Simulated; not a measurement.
# Ti4H: from a guess to a relaxed structure, part 4 of 4

Aim: relax a trial structure of Ti4H and see where it ends.

DFT PBE, scalar-relativistic, plane waves, PAW.

## (6) Changing settings: xc rpbe, dispersion d3bj

Input file input.yaml:

```yaml
crystal:
  lattice:
    - [6.2498064464, 0.0, 0.0]
    - [0.0, 6.2498064464, 0.0]
    - [0.0, 0.0, 2.5331924219]
  atoms:
    - { symbol: Ti, position: [0.7071505267, 0.0, 0.5], spin: 0.45 }
    - { symbol: Ti, position: [0.2928494733, 0.0, 0.5], spin: 0.45 }
    - { symbol: Ti, position: [0.0, 0.7071505267, 0.5], spin: 0.45 }
    - { symbol: Ti, position: [0.0, 0.2928494733, 0.5], spin: 0.45 }
    - { symbol: H, position: [0.5, 0.5, 0.5], spin: -0.25 }
basis:
  ecutwfc: 420
kpoints:
  mp_grid: { grid: [6, 6, 14] }
hamiltonian:
  xc: rpbe
  dispersion: d3bj
scf:
  occupations: { method: gaussian, width: 0.1 }
output:
  forces: true
  eigenvalues: true
  stress: true
magnetization:
  spin_polarized: true
```

Started as:

```sh
> dft run input.yaml --threads 1 --pin off --max-ram 2560MiB --backend cpu --events-out ev --progress --plain --runs-dir out
```

Standard output:

```text
Warning: RAYON_NUM_THREADS=1 ignored (pool sized by the plan → 1); use --threads N
Engine: dft, x86_64-unknown-linux-gnu
Pseudopotentials: kind: paw
Pseudopotential: Ti, paw, valence charge 12, recommended cutoff 420 eV (normal), Ti.paw
Pseudopotential: H, paw, valence charge 1, recommended cutoff 420 eV (normal), H.paw
Functional definition: RPBE
  parameter kappa = 0.804
  parameter beta = 0.06672455060314922
  exchange = rpbe_x(kappa = kappa, mu = beta*pi^2/3)
  correlation = pbe_c(beta = beta)
Crystal: 5 atoms, lattice volume = 98.947 Å³
Basis set: ecut = 420 eV, 1949 PW (Γ), exchange–correlation on 90×90×36 points (8 copies of the dense FFT grid, shifted against one another)
Bands: 31, of which v1, the nominal top of the filled ones, is band 25 counted from 1 (24 counted from 0)
Symmetry: 16 space group operations
Space group: P4/mmm (ITA 123), of the structure as read, at distance tolerance 4.6e-5 Å
Magnetic group: BNS 123.339 (UNI 999), of the structure as read, at distance tolerance 4.6e-5 Å
k-points: 80 of 504
Non-local potential: Ti, projectors of the file, l = 0: 3, l = 1: 2, l = 2: 3, l = 3: 1
Non-local potential: H, projectors of the file, l = 0: 2, l = 1: 1
PAW form: soft (Blöchl's): semilocal exchange-correlation on the pseudo side does not see the compensation charge
PAW frozen core: Ti, regenerated for the run's functional, and the local potential with it (the file was generated under x = pbe(κ = 0.804, μ = 0.2195149727645171), c = pbe(β = 0.06672455060314922))
PAW one-centre angular grid: Ti, 590 points (default); XC on 64 Gauss nodes
PAW one-centre angular grid: H, 110 points (default); XC on 64 Gauss nodes
Starting moments: Σ|m| = 2.05 μB on 5 of 5 sites
Initial wavefunctions: pseudopotential atomic-orbital guess
Functional: x = rpbe, c = pbe(β = 0.06672455060314922)
SCF iter   1: F=—  HF=-10033.859153 eV  |F-HF|=—  |Δ(HF+E_count)|=         —  Δρ=2.69e-2 (↑2.28e-2 ↓2.69e-2)  dr2=7.78e0  dr2_m=1.45e-1  M=0.661 μB ∫|m|=0.970 μB  β_m=0.30  ethr=3.10e-3  ⟨swp⟩=5.6  Hψ=20073  notcnv=0
Mixer restart at iter 1: flushing history
preconditioner: auto → Kerker (q_TF=auto, 2.427 Å⁻¹)  [metal: Δε(μ)=0.001 eV  Ē_g=2.603 eV  σ=0.100 eV  W_gap=0.00  n_scr=20 (ndim 8)  ℏωp=15.4 eV  f_vac=0.000  D(μ)=7.84/eV (n_scr^D=94)]
spin=Collinear: Kerker preconditioning applied to the charge; magnetization (m = ρ↑ − ρ↓) channel mixes plain (no charge-response kernel on spin).
SCF iter   2: F=—  HF=-10034.657258 eV  |F-HF|=—  |Δ(HF+E_count)|=   7.98e-1  Δρ=1.97e-2 (↑1.72e-2 ↓1.97e-2)  dr2=4.90e0  dr2_m=7.49e-2  M=0.651 μB ∫|m|=0.968 μB  β_m=0.65  ethr=3.10e-3  ⟨swp⟩=1.6  Hψ=6383  notcnv=0  defer=32
SCF iter   3: F=—  HF=-10034.940209 eV  |F-HF|=—  |Δ(HF+E_count)|=   2.83e-1  Δρ=6.70e-3 (↑6.28e-3 ↓6.70e-3)  dr2=2.47e-1  dr2_m=6.61e-3  M=0.768 μB ∫|m|=1.126 μB  β_m=0.82  ethr=3.10e-3  ⟨swp⟩=3.3  Hψ=9216  notcnv=0  defer=127
SCF iter   4: F=—  HF=-10034.953536 eV  |F-HF|=—  |Δ(HF+E_count)|=   1.33e-2  Δρ=3.45e-3 (↑2.12e-3 ↓3.45e-3)  dr2=1.96e-2  dr2_m=2.48e-3  M=1.010 μB ∫|m|=1.411 μB  β_m=0.91  ethr=5.05e-4  ⟨swp⟩=2.3  Hψ=8219  notcnv=0  defer=103
SCF iter   5: F=—  HF=-10034.969450 eV  |F-HF|=—  |Δ(HF+E_count)|=   1.59e-2  Δρ=2.16e-3 (↑2.16e-3 ↓1.61e-3)  dr2=4.20e-3  dr2_m=2.30e-3  M=1.132 μB ∫|m|=1.561 μB  β_m=0.96  ethr=4.00e-5  ⟨swp⟩=2.1  Hψ=9188  notcnv=0  defer=105
SCF iter   6: F=—  HF=-10034.973555 eV  |F-HF|=—  |Δ(HF+E_count)|=   4.10e-3  Δρ=1.21e-3 (↑1.13e-3 ↓1.21e-3)  dr2=4.98e-4  dr2_m=1.19e-3  M=1.266 μB ∫|m|=1.731 μB  β_m=0.98  ethr=8.57e-6  ⟨swp⟩=2.1  Hψ=8441  notcnv=0  defer=104
SCF iter   7: F=—  HF=-10034.976517 eV  |F-HF|=—  |Δ(HF+E_count)|=   2.96e-3  Δρ=1.18e-3 (↑1.18e-3 ↓6.61e-4)  dr2=6.14e-4  dr2_m=7.15e-4  M=1.441 μB ∫|m|=1.955 μB  β_m=0.99  ethr=1.02e-6  ⟨swp⟩=3.0  Hψ=9714  notcnv=0  defer=104
SCF iter   8: F=—  HF=-10034.978855 eV  |F-HF|=—  |Δ(HF+E_count)|=   2.34e-3  Δρ=6.77e-4 (↑2.82e-4 ↓6.77e-4)  dr2=1.19e-3  dr2_m=1.06e-4  M=1.708 μB ∫|m|=2.299 μB  β_m=0.99  ethr=1.02e-6  ⟨swp⟩=3.0  Hψ=10219  notcnv=0  defer=105
SCF iter   9: F=—  HF=-10034.979299 eV  |F-HF|=—  |Δ(HF+E_count)|=   4.45e-4  Δρ=2.45e-4 (↑2.17e-4 ↓2.45e-4)  dr2=7.80e-5  dr2_m=3.57e-5  M=1.776 μB ∫|m|=2.386 μB  β_m=1.00  ethr=1.02e-6  ⟨swp⟩=2.7  Hψ=9230  notcnv=0  defer=104
SCF iter  10: F=—  HF=-10034.979512 eV  |F-HF|=—  |Δ(HF+E_count)|=   2.13e-4  Δρ=8.49e-5 (↑8.49e-5 ↓5.85e-5)  dr2=1.56e-5  dr2_m=1.61e-6  M=1.850 μB ∫|m|=2.481 μB  β_m=1.00  ethr=1.59e-7  ⟨swp⟩=3.0  Hψ=9521  notcnv=0  defer=101
SCF iter  11: F=—  HF=-10034.979527 eV  |F-HF|=—  |Δ(HF+E_count)|=   1.43e-5  Δρ=3.30e-5 (↑2.63e-5 ↓3.30e-5)  dr2=1.66e-6  dr2_m=4.17e-7  M=1.857 μB ∫|m|=2.492 μB  β_m=1.00  ethr=3.17e-8  ⟨swp⟩=2.4  Hψ=8572  notcnv=0  defer=101
SCF iter  12: F=—  HF=-10034.979530 eV  |F-HF|=—  |Δ(HF+E_count)|=   3.42e-6  Δρ=1.32e-5 (↑1.32e-5 ↓1.20e-5)  dr2=2.87e-7  dr2_m=1.14e-7  M=1.859 μB ∫|m|=2.494 μB  β_m=1.00  ethr=3.39e-9  ⟨swp⟩=2.8  Hψ=8986  notcnv=0  defer=101
SCF iter  13: F=—  HF=-10034.979531 eV  |F-HF|=—  |Δ(HF+E_count)|=   1.09e-6  Δρ=3.22e-6 (↑3.22e-6 ↓3.12e-6)  dr2=8.02e-9  dr2_m=6.85e-9  M=1.864 μB ∫|m|=2.501 μB  β_m=1.00  ethr=5.87e-10  ⟨swp⟩=3.1  Hψ=9918  notcnv=0  defer=101
SCF iter  14: F=-10034.979531 eV  HF=-10034.979531 eV  |F-HF|=2.76e-9  |Δ(HF+E_count)|=   4.88e-8  Δρ=1.14e-6 (↑1.14e-6 ↓1.09e-6)  dr2=1.87e-9  dr2_m=7.90e-10  M=1.864 μB ∫|m|=2.502 μB  ethr=1.64e-11  ⟨swp⟩=5.7  Hψ=18860  notcnv=0
SCF 1 converged in 14 iterations: F = -10034.979531 eV  dr2 = 1.87e-9
SCF converged after 14 iterations
Magnetization: 1.8644 μB (25.4322 up, 23.5678 down)
Absolute magnetization: 2.5015 μB (∫|ρ↑−ρ↓|, with the PAW one-centre terms)
Spin contamination: 0.2422 ħ² per cell (⟨S²⟩ above its minimum at these occupations)
Per-site moments (μB) at R_I (Å): [(0.3813234918854079, 1.04494187403375), (0.3813234918854078, 1.04494187403375), (0.381323491885408, 1.04494187403375), (0.3813234918854081, 1.04494187403375), (-0.29264080379192325, 1.04494187403375)]
Free energy (F): -10034.979531 eV
Harris-Foulkes:  -10034.979531 eV  (|F-HF|=2.76e-9)
Internal energy: -10034.942853 eV  (E = F + TS)
E sigma→0 (E₀):  -10034.961192 eV
Entropy (-TS):   -0.036678 eV (-7.336 meV/atom)
Fermi energy:    8.196511 eV
--- Per-component energies (eV) ---
  E_band       = -857.781914
  E_kinetic    = 1106.199122
  E_local      = -5362.276828  (includes V_loc(G=0)·N_el)
  E_nonlocal   = 39.560790
  E_hartree    = 2272.107465
  E_xc         = -395.534648
  E_vxc        = -493.689675  (∫ρ·V_xc dr)
  E_paw        = -4213.403300  (= ΣΔE_a)
  E_vpaw       = -691.788780  (= ΣTr[D̂ρ^β])
  E_aug_tail   = -0.000285  (compensation charges beyond the density's cutoff)
  E_ewald      = -3471.090345
  E_disp       = -10.295744  (pairwise vdW)
  E_core_change = -0.209079  (= ΣΔE_core)
  E_smearing   = -0.036678  (= −TS)
  E_closure    = -0.000000  (closes the sum)
  Σ components = -10034.979531   (vs F -10034.979531, Δ=0.00e0)
--- Forces (eV/Å), atoms counted from 1 ---
  atom   1  Ti     0.50726529     0.00000000     0.00000000
  atom   2  Ti    -0.50726529     0.00000000     0.00000000
  atom   3  Ti     0.00000000     0.50726529     0.00000000
  atom   4  Ti     0.00000000    -0.50726529     0.00000000
  atom   5  H      0.00000000     0.00000000     0.00000000
  max |Σ_I F_I| component: 1.11e-16 eV/Å
--- Stress (GPa, compression-positive) ---
      -14.959268       0.000000       0.000000
        0.000000     -14.959268       0.000000
        0.000000       0.000000     -16.379345
  P = ⅓ Tr σ = -15.4326 GPa (-154.326 kbar)
--- Band table (eV; the first three rows and the last of 160) ---
  k-point 0 ↑: bands = ["-48.6820", "-48.5307", "-48.5301", "-48.5301", "-25.3405", "-25.1424", "-25.0237", "-25.0237", "-24.7930", "-24.5782", "-24.4489", "-24.4489", "-24.1573", "-24.0712", "-24.0705", "-24.0705", "3.1266", "5.5272", "6.3413", "6.5675", "6.5675", "6.5847", "7.4114", "7.4114", "7.7816", "7.9459", "7.9459", "7.9601", "8.2472", "9.7908", "10.5215"]
  k-point 1 ↑: bands = ["-48.6729", "-48.5220", "-48.5214", "-48.5214", "-25.3317", "-25.1348", "-25.0165", "-25.0165", "-24.7862", "-24.5726", "-24.4432", "-24.4432", "-24.2188", "-24.1291", "-24.1283", "-24.1283", "3.2674", "5.6002", "6.4865", "6.7196", "6.7196", "6.7196", "7.4727", "7.4727", "7.7899", "8.0170", "8.0170", "8.0435", "8.2398", "9.2759", "10.5303"]
  k-point 2 ↑: bands = ["-48.6474", "-48.4976", "-48.4970", "-48.4970", "-25.3071", "-25.1135", "-24.9961", "-24.9961", "-24.7671", "-24.5566", "-24.4272", "-24.4272", "-24.3893", "-24.2896", "-24.2888", "-24.2888", "3.6693", "5.8013", "6.8333", "7.0613", "7.0613", "7.1080", "7.6457", "7.6457", "7.7960", "7.9895", "8.2933", "8.2933", "8.3352", "8.9020", "9.7926"]
  k-point 79 ↓: bands = ["-48.0551", "-48.0541", "-48.0541", "-47.9139", "-24.9745", "-24.9720", "-24.9720", "-24.8236", "-24.6101", "-24.6101", "-24.5787", "-24.3076", "-24.1599", "-24.1599", "-24.0790", "-23.7907", "6.4375", "6.5395", "6.7352", "6.7352", "7.5980", "8.0078", "8.0078", "8.7961", "9.0183", "9.0183", "9.1153", "9.1969", "9.5979", "9.8567", "9.8567"]
```

Run time: 69 s. Hardware: 1 thread of Intel Xeon at 2.70GHz, shared host; peak memory 0.7 GiB.

| run | ending | energy change | pressure (GPa) | gap (eV) | abs. moment (μB) | force (eV/Å) | cycles | time |
| --- | --- | --- | --- | --- | --- | --- | --- | --- |
| step 5 | converged | - | 0.0 | 0.00 | 1.67 | 0.00 | - | 6.2 min |
| variant | converged | not comparable | -15.4 | 0.00 | 2.50 | 0.51 | 14 | 69 s |

A change of functional puts the total energy on another scale; the pressure goes from 0.0 to -15.4 GPa, the absolute moment goes from 1.67 to 2.50 μB and the largest force goes from 0.00 to 0.51 eV/Å. The dispersion term changed too.

## (7) What came out

The summary covers parts 1 to 4. Changes of volume or cell count from the first structure of part 1.

| quantity | value |
| --- | --- |
| symmetry at the end (tolerance 0.05 Å) | space group P4/mmm (No. 123) |
| conventional cell | a = 6.250 Å, b = 6.250 Å, c = 2.533 Å, α = 90.00°, β = 90.00°, γ = 90.00° |
| volume | 19.79 Å³/atom |
| energy over the elements (uncorrected; H, N, O, F and Cl as molecules) | +1.49 eV/atom |
| gap on the mesh | none (metal) |
| total moment | 1.16 μB/cell |

**Reading.** The symmetry goes from space group P4mm (No. 99) to space group P4/mmm (No. 123), and the volume per atom grows by 38.7 % from the first guess. The formation energy is positive, so the separate elements lie lower. No finished test with a distortion of lower symmetry is shown, so the end may be a saddle point. Other magnetic orders were not searched.
